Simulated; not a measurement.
# CH₂AlFSe with the probe H: a probe moved round a molecule

Aim: map the energy of CH₂AlFSe (SMILES F[C]([AlH2])=[Se]) with the probe H over two coordinates, and find its wells, ridges and stiffness.

Computed with an electronic-structure code. Level: UKS PBE-D4/def2-SVP.

### 1 The system as given

SMILES `F[C]([AlH2])=[Se]`, 6 atoms, charge 0, spin multiplicity 1.

Atoms are counted from 1 here; the program's logs count them from 0.

Bond lengths: F1–C2 1.349 Å, C2–Al3 1.997 Å, C2–Se4 1.780 Å, Al3–H5 1.590 Å, Al3–H6 1.599 Å. Angles: F1–C2–Al3 119.0°, F1–C2–Se4 120.2°, Al3–C2–Se4 120.9°, C2–Al3–H5 116.8°, C2–Al3–H6 119.3°, H5–Al3–H6 124.0°.

As a file:

| atom | x (Å) | y (Å) | z (Å) |
| --- | --- | --- | --- |
| F1 | -0.43429 | -1.84342 | 0.81773 |
| C2 | -0.42045 | -0.89275 | -0.13927 |
| Al3 | 0.47686 | 0.85052 | 0.24093 |
| Se4 | -1.19751 | -1.19552 | -1.71133 |
| H5 | 0.46089 | 1.93295 | -0.92315 |
| H6 | 1.15660 | 1.08422 | 1.66888 |

This geometry comes from a loose relaxation at PBE in a small basis, which is not shown.

### 4 Setting up the map

The probe is moved over a plane parallel to the molecule's main plane, 3.92 Å above it (x and y are the axes of that plane, centred on the molecule).

- x of the probe's H atom: 11 values from −3.45 to 3.45 Å
- y of the probe's H atom: 9 values from −2.76 to 2.76 Å

Nothing else is relaxed (molecule and probe rigid). Energies count from molecule and probe far apart, each relaxed in its own basis (no counterpoise correction). Points are written as (first, second).

The probe H moves over a plane: parallel to the molecule's main plane, 3.92 Å above it. The molecule is turned into the frame of its main axes, as the inputs below show.

(The set-up runs are not shown.)

### 5 The run at (−1.38 Å, 1.38 Å)

input.yaml

```yaml
crystal:
  periodic: [false, false, false]
  atoms:
    - { symbol: F, position_ang: [-1.592517, 0.472112, 2.5e-05] }
    - { symbol: C, position_ang: [-0.306155, 0.194981, -4.9e-05] }
    - { symbol: Al, position_ang: [1.568489, 0.833235, 1.4e-05] }
    - { symbol: Se, position_ang: [0.330183, -1.500328, 9.0e-06] }
    - { symbol: H, position_ang: [2.206569, 1.186333, 1.418762] }
    - { symbol: H, position_ang: [2.206918, 1.186576, -1.418524] }
    - { symbol: H, position_ang: [-1.38, 1.38, 3.92] }
magnetization:
  spin_polarized: true
  initial_magnetization: 1
basis:
  gaussian: { orbitals: def2-SVP }
hamiltonian:
  xc: pbe
  dispersion: d4
output:
  forces: true
```

Launch:

```console
$ dft run input.yaml --threads 1 --pin off --max-ram 2560MiB --backend cpu --events-out ev --progress --plain --runs-dir out
```

Further runs follow: the other points that were computed.

Before running it: what results should come out? Wanted: lowest point; largest force on an atom.

**Answer**, as computed:

| quantity | value |
| --- | --- |
| lowest point | (0.69 Å, −0.69 Å) [nearest 1 H at 3.48 Å], −1.90 kJ/mol |
| highest computed point (blank points may lie higher) | (−3.45 Å, 2.76 Å), 1.72 kJ/mol above the lowest |
| largest force on an atom (eV/Å) | 0.001 at (3.45 Å, 1.38 Å) to 0.017 at (1.38 Å, −1.38 Å); 0.016 at the lowest point |
| time for the whole task | 14 min on 1 thread, shared host |

What this shows: The lowest computed point is at (0.69 Å, −0.69 Å) [nearest 1 H at 3.48 Å], −1.90 kJ/mol from molecule and probe far apart, each relaxed in its own basis (no counterpoise correction). The grid is coarse, so the lowest point of the scanned range may lie between grid points; coordinates that were held can hide deeper minima. No other kind of well shows on this grid. The highest computed point, (−3.45 Å, 2.76 Å), lies 1.72 kJ/mol above the lowest. Near the minimum the curvatures are about 0.0032 and 0.008 eV/Å² along the soft and the stiff direction. No counterpoise correction was made, so wells between separate parts tend to come out somewhat too deep.

Hardware used for the timed run behind this: one thread of Intel Xeon Platinum 8259CL (Skylake/Cascade Lake). The machine was shared with other jobs. The program was a development build.
